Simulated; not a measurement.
# CH6GaN (built from SMILES [CH3][GaH][NH2]): search for a transition state

Aim: find the saddle point of a 1,2-elimination that is to form N2–H4 and break Ga1–N2, C3–H4, prove it by its vibrations, and relax downhill on both sides to see what it joins.

The runs use an electronic-structure code, Gaussian basis; PBE0-D4, def2-SVP first, then def2-TZVP.

21 further runs of the same task are left out: 21 set aside as unsound or not needed.

### Step 1. The starting structure

The guess: 9 atoms, charge 0, spin multiplicity 1.

Atoms are counted from 1 here; the program's logs count them from 0.

Bond lengths: Ga1–N2 2.253 Å, Ga1–C3 2.001 Å, Ga1–H5 1.629 Å, N2–H6 1.015 Å, N2–H7 1.016 Å, C3–H8 1.092 Å, C3–H9 1.093 Å. Angles: N2–Ga1–C3 76.0°, N2–Ga1–H5 119.2°, C3–Ga1–H5 164.8°, Ga1–N2–H6 120.9°, Ga1–N2–H7 124.3°, H6–N2–H7 106.1°, Ga1–C3–H8 112.9°, Ga1–C3–H9 112.6°, H8–C3–H9 108.7°.

As a file:

```mol
CH6GaN
  3D, bonds by distance, orders not assigned

  9  7  0  0  0  0  0  0  0  0999 V2000
   -1.1713    0.1638   -0.4194 Ga  0  0
    0.1557   -0.4162    1.3067 N   0  0
    0.6818    0.3240   -1.1573 C   0  0
    0.8141   -0.1057    0.1665 H   0  0
   -2.7870    0.1690   -0.2121 H   0  0
    0.2949    0.2131    2.0912 H   0  0
    0.2238   -1.3565    1.6852 H   0  0
    0.8596   -0.3381   -2.0076 H   0  0
    0.9283    1.3466   -1.4531 H   0  0
  1  2  8  0
  1  3  8  0
  1  5  8  0
  2  6  8  0
  2  7  8  0
  3  8  8  0
  3  9  8  0
M  END
```

Distances that are to change: N2–H4 1.35 Å, Ga1–N2 2.25 Å, C3–H4 1.40 Å.

### Step 2. Relaxing the guess with the reacting distances held

The input, hold/in.yaml:

```yaml
crystal:
  periodic: [false, false, false]
  atoms:
    - {symbol: Ga, position_ang: [-1.171300, 0.163800, -0.419400]}
    - {symbol: N, position_ang: [0.155700, -0.416200, 1.306700]}
    - {symbol: C, position_ang: [0.681800, 0.324000, -1.157300]}
    - {symbol: H, position_ang: [0.814100, -0.105700, 0.166500]}
    - {symbol: H, position_ang: [-2.787000, 0.169000, -0.212100]}
    - {symbol: H, position_ang: [0.294900, 0.213100, 2.091200]}
    - {symbol: H, position_ang: [0.223800, -1.356500, 1.685200]}
    - {symbol: H, position_ang: [0.859600, -0.338100, -2.007600]}
    - {symbol: H, position_ang: [0.928300, 1.346600, -1.453100]}
basis:
  gaussian: {orbitals: def2-SVP}
hamiltonian: {xc: pbe0, dispersion: d4}
relax: {f_tol: 0.08, max_steps: 120, escape_saddle: false, constraints: [{distance: [1, 3]}, {distance: [0, 1]}, {distance: [2, 3]}]}
```

The command line of these runs was not kept.

After this run come: Saddle search in the small basis; Saddle search in triple zeta; Checking the order of the point; Relaxing after a step of 0.30 Å one way along the mode; Relaxing after a step of 0.30 Å the other way along the mode.

Before running it: what results should come out? Wanted: imaginary mode; barrier from the start side; barrier from the end side; energy of the step; pairs that change; zero-point energy at the saddle.

As calculated:

| quantity | value |
| --- | --- |
| imaginary mode | 1561i cm⁻¹ |
| barrier from the start side | 65.0 kcal/mol |
| barrier from the end side | 19.2 kcal/mol |
| energy of the step | +45.8 kcal/mol |
| pairs that change | N2–H4 formed, Ga1–N2 loosened, C3–H4 broken |
| zero-point energy at the saddle | 1.721 eV |

**Reading.** One imaginary mode, 1561i cm⁻¹, makes this a first-order saddle. It joins the planned start and end. A bond meant to break is only loosened at the end: the products stay bound as an adduct. At PBE0-D4/def2-TZVP the electronic barrier is 65.0 kcal/mol, about 110 kT at 298 K, and the step runs 45.8 kcal/mol uphill. With so stiff a mode tunnelling counts: Wigner's rough correction is a factor of 3.4 at 298 K. A step off the saddle overshot and began above it in energy, so the link to its end is likely but not proven. Lower complexes than these ends may exist.

Cost: 97 of the runs behind this (inputs of 4 to 9 atoms) took 0.25 s to 1.8 min of wall time each (median 2.6 s), on 4 threads (processor not recorded). Among them: PBE0-D4/def2-TZVP relaxation (2 runs, 4 to 5 atoms), 1.3 to 7 s each; PBE0-D4/def2-SVP (9 atoms), 7.5 s; PBE0-D4/def2-TZVP (2 runs, 9 atoms), 45 to 99 s each; PBE0-D4/def2-TZVP vibrational analysis (5 runs, 4 to 9 atoms), 2.8 to 91 s each. The times give a sense of scale, and aren't a controlled comparison. The program was a development build.
